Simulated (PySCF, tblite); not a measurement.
# C₅H₄BFO₂: geometry, infrared bands and NMR shifts

What infrared bands and NMR shifts should C₅H₄BFO₂ (`Bc1coc(=O)c(F)c1`) show?

Computed with tblite 0.8.0 and PySCF 2.14.0, with density-fitted response routines of our own, on a single molecule in the gas phase. Atoms count from 0, in the outputs and in this text.

### 1 Starting geometry

13 atoms, charge 0, multiplicity 1; geometry from: force field or distance geometry start.

Bonds of the start (Å): B0–C1 1.55, C1–C2 1.41, C2–O3 1.32, O3–C4 1.33, C4–O5 1.25, C4–C6 1.40, C6–F7 1.36, C6–C8 1.39, C8–C1 1.40, B0–H9 1.19, B0–H10 1.18, C2–H11 1.09, C8–H12 1.09.

### 2 Geometry optimisation with GFN2-xTB

What the job is given:

```
{"job": {"kind": "relax", "xc": "GFN2-xTB", "basis": "xTB"}, "charge": 0, "multiplicity": 1}
B     -2.190500     0.695900    -0.226500
C     -0.752200     0.128000    -0.100000
C     -0.497900    -1.255700    -0.205300
O      0.727700    -1.725000    -0.101000
C      1.780500    -0.954300     0.144700
O      2.921700    -1.466700     0.234800
C      1.619500     0.433900     0.263300
F      2.690000     1.242800     0.505700
C      0.343300     0.968000     0.152500
H     -3.115900    -0.024800    -0.425400
H     -2.396600     1.858300    -0.126200
H     -1.326600    -1.942600    -0.394100
H      0.192600     2.042600     0.259800
```

The run is started by

```sh
> OMP_NUM_THREADS=1 python probes_run.py task.json out
```

The driver reads the jobs from task.json and runs them one after another.

What it wrote:

```text
step      E/eV     max force
  0    -729.16827    5.068
  1    -729.39050    4.846
  2    -729.51309    1.425
  3    -729.53897    0.604
  4    -729.55419    0.422
  5    -729.56723    0.410
  6    -729.57211    0.215
  7    -729.57415    0.096
  8    -729.57508    0.100
  9    -729.57559    0.058
 10    -729.57589    0.047
 11    -729.57612    0.046
 12    -729.57634    0.055
 13    -729.57652    0.041
 14    -729.57664    0.027
 15    -729.57672    0.028
 16    -729.57679    0.031
 17    -729.57688    0.038
 18    -729.57699    0.034
 19    -729.57708    0.028
 20    -729.57714    0.019
 21    -729.57718    0.017
 22    -729.57723    0.019
 23    -729.57729    0.022
 24    -729.57734    0.019
 25    -729.57736    0.009
```

Relaxation path:

```
step  energy from step 0 (eV)  largest force (eV/Å)
   0                   0.0000                5.0685
   1                  -0.2222                4.8461
   2                  -0.3448                1.4250
   3                  -0.3707                0.6039
   4                  -0.3859                0.4223
   5                  -0.3990                0.4104
   6                  -0.4038                0.2151
   7                  -0.4059                0.0957
   8                  -0.4068                0.1002
   9                  -0.4073                0.0579
  10                  -0.4076                0.0473
  11                  -0.4078                0.0460
  12                  -0.4081                0.0548
  13                  -0.4082                0.0412
  14                  -0.4084                0.0268
  15                  -0.4085                0.0277
  16                  -0.4085                0.0312
  17                  -0.4086                0.0376
  18                  -0.4087                0.0345
  19                  -0.4088                0.0282
  20                  -0.4089                0.0189
  21                  -0.4089                0.0173
  22                  -0.4090                0.0191
  23                  -0.4090                0.0219
  24                  -0.4091                0.0188
  25                  -0.4091                0.0094
```

Close pairs (by a distance rule), those that changed most:

```csv
bond,before (Å),after (Å),change (Å)
O3–C4,1.328,1.386,+0.058
C4–C6,1.403,1.459,+0.056
C4–O5,1.254,1.198,-0.056
C1–C2,1.411,1.365,-0.046
C6–C8,1.388,1.349,-0.039
C1–C8,1.403,1.439,+0.035
B0–H9,1.190,1.166,-0.023
C6–F7,1.363,1.341,-0.022
```

The end geometry stands in the next job.

### 3 Infrared spectrum with GFN2-xTB

What the job is given:

```
{"job": {"kind": "ir", "xc": "GFN2-xTB", "basis": "xTB"}, "charge": 0, "multiplicity": 1}
B     -2.219909     0.691254    -0.228389
C     -0.782406     0.147256    -0.091252
C     -0.499605    -1.183833    -0.200692
O      0.705769    -1.726417    -0.096319
C      1.846252    -0.976579     0.142740
O      2.902573    -1.536713     0.224282
C      1.585366     0.453453     0.267366
F      2.658638     1.223728     0.498905
C      0.354218     0.993454     0.157788
H     -3.095984    -0.052087    -0.428564
H     -2.416620     1.836678    -0.131266
H     -1.261117    -1.929398    -0.389353
H      0.218436     2.059689     0.257025
```

What it wrote:

```text
mode    cm-1     km/mol
  1      95.8      3.44
  2     171.7      0.65
  3     212.5      0.14
  4     246.4      0.93
  5     290.2      3.20
  6     318.1      0.55
  7     384.0     10.66
  8     442.0      1.06
  9     474.3      6.13
 10     556.7      5.66
 11     565.7     11.43
 12     677.4      9.68
 13     709.2     14.58
 14     793.8     20.32
 15     814.9    185.28
 16     828.2     19.86
 17     841.9      1.31
 18     895.0      8.74
 19     959.1      7.03
 20     986.8    120.13
 21    1119.6      8.41
 22    1164.4     93.57
 23    1210.7     10.77
 24    1245.8    214.84
 25    1282.7     54.13
 26    1353.9     62.63
 27    1505.9     47.48
 28    1615.9    157.33
 29    1774.9    771.72
 30    2667.0    107.04
 31    2710.7     93.85
 32    3064.2      0.93
 33    3099.7      5.00
```

Hardware: 1 thread of Arm Neoverse V1, shared host.

The strongest bands and the atoms that carry them (share of the mass-weighted mode):

```
cm⁻¹  km/mol                                atoms
 815   185.3           H10 31 %, H9 28 %, B0 23 %
 987   120.1                     C4 60 %, O3 14 %
1164    93.6  H10 19 %, C6 17 %, O3 17 %, H9 14 %
1246   214.8  H11 33 %, C6 14 %, C1 13 %, B0 13 %
1616   157.3            C6 40 %, C8 36 %, C2 11 %
1775   771.7                     C4 61 %, O5 36 %
2667   107.0                    H9 49 %, H10 47 %
2711    93.8           H10 45 %, H9 43 %, B0 12 %
```

### 4 NMR shieldings: PBE0/pcSseg-1

Same as in step 3 but for these lines:

```diff
@@ -1,2 +1,2 @@
-{"job": {"kind": "ir", "xc": "GFN2-xTB", "basis": "xTB"}, "charge": 0, "multiplicity": 1}
+{"job": {"kind": "nmr", "xc": "PBE0", "basis": "pcSseg-1"}, "charge": 0, "multiplicity": 1}
 B     -2.219909     0.691254    -0.228389
```

With the program's defaults for keys left out, this is: GIAO PBE0/pcSseg-1 NMR shielding, non-relativistic, gas phase.

What it wrote:

```text
coarse grid: 12256 points
cycle   1  E = -467.2040363181  dE =  1.790e+00  |g| = 1.001e+00  |ddm| = 3.498e+00
cycle   2  E = -466.5417534199  dE =  6.623e-01  |g| = 2.110e+00  |ddm| = 2.465e+00
cycle   3  E = -467.3804052510  dE = -8.387e-01  |g| = 2.959e-01  |ddm| = 1.918e+00
cycle   4  E = -467.3941530769  dE = -1.375e-02  |g| = 1.339e-01  |ddm| = 2.930e-01
cycle   5  E = -467.3973305086  dE = -3.177e-03  |g| = 2.523e-02  |ddm| = 9.760e-02
cycle   6  E = -467.3974573439  dE = -1.268e-04  |g| = 1.071e-02  |ddm| = 2.847e-02
cycle   7  E = -467.3974830988  dE = -2.575e-05  |g| = 2.578e-03  |ddm| = 1.014e-02
cycle   8  E = -467.3974844679  dE = -1.369e-06  |g| = 7.755e-04  |ddm| = 2.537e-03
final grid: 122760 points
cycle   9  E = -467.4764626483  dE = -2.243e-05  |g| = 1.355e-02  |ddm| = 3.436e-02
cycle  10  E = -467.4763784688  dE =  8.418e-05  |g| = 2.486e-02  |ddm| = 2.906e-02
cycle  11  E = -467.4764964002  dE = -1.179e-04  |g| = 2.360e-03  |ddm| = 2.078e-02
cycle  12  E = -467.4764974783  dE = -1.078e-06  |g| = 5.445e-04  |ddm| = 2.041e-03
cycle  13  E = -467.4764975267  dE = -4.842e-08  |g| = 1.840e-04  |ddm| = 4.963e-04
cycle  14  E = -467.4764975328  dE = -6.091e-09  |g| = 7.833e-05  |ddm| = 1.997e-04
cycle  15  E = -467.4764975344  dE = -1.585e-09  |g| = 1.591e-05  |ddm| = 8.060e-05
cycle  16  E = -467.4764975344  dE = -5.821e-11  |g| = 6.656e-06  |ddm| = 1.897e-05
converged SCF energy = -467.4764975344

GIAO shielding tensors (ppm)
atom      isotropic    diamagn.    paramagn.     s11        s22        s33       span
  0 B       29.460     192.283    -162.823    -19.887    -17.957    126.224    146.110
  1 C       59.443     258.014    -198.571    -24.090     17.658    184.763    208.853
  2 C       11.010     250.951    -239.942    -85.778     19.098     99.708    185.486
  3 O        1.149     399.144    -397.995   -206.012    -20.847    230.306    436.318
  4 C       28.850     247.429    -218.579    -80.154     68.304     98.399    178.554
  5 O      -93.501     394.427    -487.928   -385.310   -214.535    319.341    704.652
  6 C       29.689     253.619    -223.930    -53.355     55.902     86.520    139.875
  7 F      307.566     471.565    -163.999    249.330    293.810    379.558    130.228
  8 C       50.330     255.742    -205.412    -47.545     49.871    148.664    196.209
  9 H       24.789      29.588      -4.799     19.236     27.454     27.678      8.443
 10 H       24.592      29.685      -5.093     18.829     27.113     27.833      9.004
 11 H       23.465      30.194      -6.730     19.970     24.224     26.201      6.231
 12 H       24.045      31.430      -7.385     21.821     22.582     27.734      5.913
```

Run time: 47 s. Hardware: 1 thread of Arm Neoverse V1, shared host; peak memory 0.76 GiB.

The references, computed at this level on geometries of the same kind, shield at (ppm): ¹H TMS 31.72, ¹³C TMS 186.9, ¹⁹F CFCl3 170.9, ¹⁷O H2O 336.1, ¹¹B BF3·OEt2 100.1. Their shielding less the atom's gives the shift. The references are single molecules in the gas phase, so shifts against H2O, NH3, PH3, H3PO4 or CFCl3 are not on the usual liquid scales and can be off by tens of ppm. Atoms listed in one row are averaged.

```
  atoms                                         environment  σ (ppm)  δ (ppm)  δ scaled to CDCl3
     C2                 aromatic CH next to the ring oxygen     11.0    175.9              169.8
     C4                                ring carbonyl carbon     28.8    158.1              152.4
     C6                    aromatic carbon bearing fluorine     29.7    157.2              151.5
     C8                                         aromatic CH     50.3    136.6              131.4
     C1                         substituted aromatic carbon     59.4    127.5              122.5
    H11  hydrogen on an aromatic CH next to the ring oxygen    23.46     8.25               7.89
    H12                          hydrogen on an aromatic CH    24.05     7.67               7.34
H9, H10                     hydrogen on a boron bonded to C    24.69     7.03                  –
     B0                              boron bonded to C, 2 H     29.5     70.6                  –
     O5                                     carbonyl oxygen    -93.5    429.6                  –
     O3                                aromatic ring oxygen      1.1    334.9                  –
     F7                                       aryl fluorine    307.6   -136.6                  –
```

The scaled column applies a straight-line fit of computed shieldings to shifts measured in CDCl3, and one for carbons that bear F (root-mean-square error 0.16 ppm for H, 1.9 ppm for C).

The run also stored atomic charges by several schemes (e):

```csv
atoms,Mulliken,IAO,Hirshfeld,ESP fit
B0,0.27,0.00,0.13,0.30
C1,-0.45,-0.19,-0.10,-0.31
C2,0.32,0.14,0.09,0.23
O3,-0.40,-0.25,-0.05,-0.36
C4,0.51,0.47,0.18,0.79
O5,-0.36,-0.41,-0.25,-0.51
C6,0.18,0.22,0.07,-0.03
F7,-0.25,-0.24,-0.07,-0.14
C8,-0.04,-0.14,-0.04,-0.07
```

Mayer bond orders: B0–C1 1.03, C1–C2 1.59, C2–O3 1.11, O3–C4 0.91, C4–O5 1.98, C4–C6 1.06, C6–F7 0.94, C6–C8 1.64, C8–C1 1.13.

Ring of atoms C1, C2, O3, C4, C6, C8: NICS(0) -2.0, NICS(1) -4.4, NICS(1)zz -7.2 ppm (means of both faces).

Orbitals, density, ELF and potential are computed afterwards from the orbital file.

Frontier orbitals at PBE0/pcSseg-1, with the share of their density that lies nearest to each atom:

```
orbital  energy (eV)                                   lies on
   HOMO        -7.53  C6 21 %; O5 17 %; C1, C2 about 14 % each
   LUMO        -2.58                  B0 31 %; C2 27 %; O3 8 %
```

ELF in a plane through or near 13 of the atoms.

Ten even steps from ' ' (0.00) to '@' (1.00):
```
                                                        
                                                        
                                                        
                  ..      --++--                        
            ..--****--  ::@@@@@@==    ::==--..          
          ..++##%%%%==  ==@@@@@@++  ::@@@@@@%%..        
          --##%%::##==::==%%@@@@..  ##@@@@@@@@##        
          ::**######::####==--++  ..%%@@@@@@@@**        
              ..::--@@==##--++##==++++%%@@@@##::        
      ..==++--..==%%%%==--++##====@@..@@::**==..        
      --##%%%%**==--##::  ::++--..@@==--@@@@@@##::      
      ==%%%%++==**--****====**%%++::--@@@@@@@@@@++      
      --##%%##%%**--%%==##==%%::--  ..%%@@@@@@@@--      
      ..++%%%%##..::##--##**--@@@@==  ::@@@@@@**        
        ..==++::  ::%%@@**..%%@@@@@@..    ....          
                  ::****::  ++@@@@@@..                  
                              ####--                    
                                                        
                                                        
                                                        
```
The map spans 11.5 Å across and 9.6 Å up, centred on the molecule. Atoms in the plane (x, y in Å): B0 (2.3, 0.2), C1 (0.8, 0.0), C2 (0.3, -1.3), O3 (-1.0, -1.5), C4 (-2.0, -0.6), O5 (-3.2, -0.9), C6 (-1.5, 0.8), F7 (-2.4, 1.8), C8 (-0.1, 1.1), H9 (3.0, -0.7), H10 (2.8, 1.3), H11 (0.9, -2.2), H12 (0.2, 2.1).

log10 of the density (e/Å³) in the same plane.

Values, 10 rows by 14 columns:
```
-4.0 -4.0 -4.0 -4.0 -4.0 -4.0 -4.0 -4.0 -4.0 -4.0 -4.0 -4.0 -4.0 -4.0
-4.0 -4.0 -4.0 -3.7 -3.1 -3.4 -3.2 -2.9 -3.4 -3.8 -3.8 -4.0 -4.0 -4.0
-4.0 -4.0 -2.9 -1.2 -0.6 -1.2 -1.4 -0.9 -1.7 -2.4 -2.2 -2.5 -3.4 -4.0
-4.0 -4.0 -2.1 -0.1  1.5 -0.1 -0.2  0.2 -1.0 -0.9 -0.3 -1.2 -2.6 -3.9
-4.0 -3.8 -2.2 -1.1 -0.3  1.5  0.3  0.3 -0.3 -0.2  0.0 -0.9 -2.4 -3.6
-4.0 -2.4 -0.7  0.2  0.1  0.2 -0.8  0.1  0.4  0.0  0.1 -0.6 -2.1 -3.4
-4.0 -2.3 -0.5  0.8  0.0  0.4  0.5  2.1 -0.3 -1.1 -0.5 -1.0 -2.3 -3.6
-4.0 -3.4 -1.8 -1.3 -1.4 -0.3 -0.2 -0.3 -0.1 -1.7 -2.3 -2.5 -3.2 -4.0
-4.0 -4.0 -4.0 -3.6 -3.2 -2.2 -2.2 -2.0 -1.8 -2.8 -3.7 -4.0 -4.0 -4.0
-4.0 -4.0 -4.0 -4.0 -4.0 -4.0 -4.0 -4.0 -3.9 -4.0 -4.0 -4.0 -4.0 -4.0
```
The map spans 11.5 Å across and 9.6 Å up, centred on the molecule. Atoms in the plane (x, y in Å): B0 (2.3, 0.2), C1 (0.8, 0.0), C2 (0.3, -1.3), O3 (-1.0, -1.5), C4 (-2.0, -0.6), O5 (-3.2, -0.9), C6 (-1.5, 0.8), F7 (-2.4, 1.8), C8 (-0.1, 1.1), H9 (3.0, -0.7), H10 (2.8, 1.3), H11 (0.9, -2.2), H12 (0.2, 2.1).

On the surface of density 0.002 e/bohr³ the electrostatic potential runs from -1.59 V near O5 to 1.65 V near H11.

### 5 Summary of results

```
                                                              quantity                                  value
                             strongest single infrared mode (GFN2-xTB)                  1775 cm⁻¹, 772 km/mol
                                          zero-point energy (GFN2-xTB)                          50.1 kcal/mol
                                ¹³C shifts against TMS (PBE0/pcSseg-1)  175.9, 158.1, 157.2, 136.6, 127.5 ppm
¹H shifts against TMS (PBE0/pcSseg-1, means over atoms taken as alike)                   8.25, 7.67, 7.03 ppm
                           ¹¹B shifts against BF3·OEt2 (PBE0/pcSseg-1)                               70.6 ppm
                                ¹⁷O shifts against H2O (PBE0/pcSseg-1)                       429.6, 334.9 ppm
                              ¹⁹F shifts against CFCl3 (PBE0/pcSseg-1)                             -136.6 ppm
                                 surface potential, least and greatest                     -1.59 V and 1.65 V
```

**Reading.** Over 25 steps the energy fell by 0.409 eV; of the close pairs, O3–C4 changed most, 1.328 to 1.386 Å. All 33 modes are real, so the xTB geometry is a minimum. The strongest single mode, at 1775 cm⁻¹, moves mainly C4 and O5. Unscaled tight-binding wavenumbers are off by several per cent, some by more. Its intensities can rank the bands wrongly. At PBE0/pcSseg-1: The largest span, 705 ppm, is at O5, where the paramagnetic term is -488 ppm. By nearest atom (PBE0/pcSseg-1), the HOMO sits on C6 21 %; O5 17 % and the LUMO on B0 31 %; C2 27 %.
